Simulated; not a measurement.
# CsI: the cost of one run

Method: DFT PBE, scalar-relativistic, plane waves, PAW.

2 further runs of the same task are left out: 2 that didn't finish.

## 1. The structure to begin with

The structure is orthorhombic, space group Pnma (No. 62). The conventional cell has a = 5.471 Å, b = 5.331 Å, c = 16.469 Å, α = 90.00°, β = 90.00°, γ = 90.00°. Cs (site symmetry m) is surrounded by 4 I at 3.81 to 3.82 Å. Around I (site symmetry m) lie 4 Cs at 3.81 to 3.82 Å.

Coordinates:

```cif
data_structure
_symmetry_space_group_name_H-M 'Pnma'
_symmetry_Int_Tables_number 62
_cell_length_a 5.4714
_cell_length_b 5.3312
_cell_length_c 16.4694
_cell_angle_alpha 90.000
_cell_angle_beta 90.000
_cell_angle_gamma 90.000
_cell_volume 480.40
loop_
_atom_site_label
_atom_site_type_symbol
_atom_site_symmetry_multiplicity
_atom_site_Wyckoff_symbol
_atom_site_fract_x
_atom_site_fract_y
_atom_site_fract_z
_atom_site_occupancy
Cs1 Cs 4 c 0.03870 0.25000 0.87557 1
I1 I 4 c 0.96255 0.25000 0.37532 1
```

The structure comes from the Materials Project (structure only).

(A quick probe on a coarse mesh, which set the mesh and smearing, is not shown.)

## 3. Full relaxation

Contents of input.yaml:

```yaml
crystal:
  lattice:
    - [5.471366, 0.0, 0.0]
    - [0.0, 5.33121, 0.0]
    - [0.0, 0.0, 16.469417]
  atoms:
    - { symbol: Cs, position: [0.038702, 0.25, 0.875574] }
    - { symbol: Cs, position: [0.538702, 0.25, 0.624426] }
    - { symbol: Cs, position: [0.961298, 0.75, 0.124426] }
    - { symbol: Cs, position: [0.461298, 0.75, 0.375574] }
    - { symbol: I, position: [0.962553, 0.25, 0.375321] }
    - { symbol: I, position: [0.462553, 0.25, 0.124679] }
    - { symbol: I, position: [0.037447, 0.75, 0.624679] }
    - { symbol: I, position: [0.537447, 0.75, 0.875321] }
basis:
  ecutwfc: 420
kpoints:
  mp_grid: { grid: [4, 4, 2] }
hamiltonian:
  xc: pbe
scf:
  occupations: { method: gaussian, width: 0.02 }
output:
  forces: true
  stress: true
  eigenvalues: true
  write_density: true
  write_potential: true
  elf: true
  volumetric_format: npy
relax:
  adjacent_minimum: "off"
  f_tol: 0.005
  max_steps: 80
  cell: { stress_tol: 0.05 }
```

The run is started by

```bash
$ dft run input.yaml --threads 2 --pin off --max-ram 5120MiB --backend cpu --events-out ev --progress --plain --runs-dir out
```

**Question.** How long does this run take on 2 threads of Intel Xeon Platinum 8259CL at 2.50GHz (Skylake/Cascade Lake), shared host, and how much memory does it need?

About 3.8 min, with a peak of 1.1 GiB.
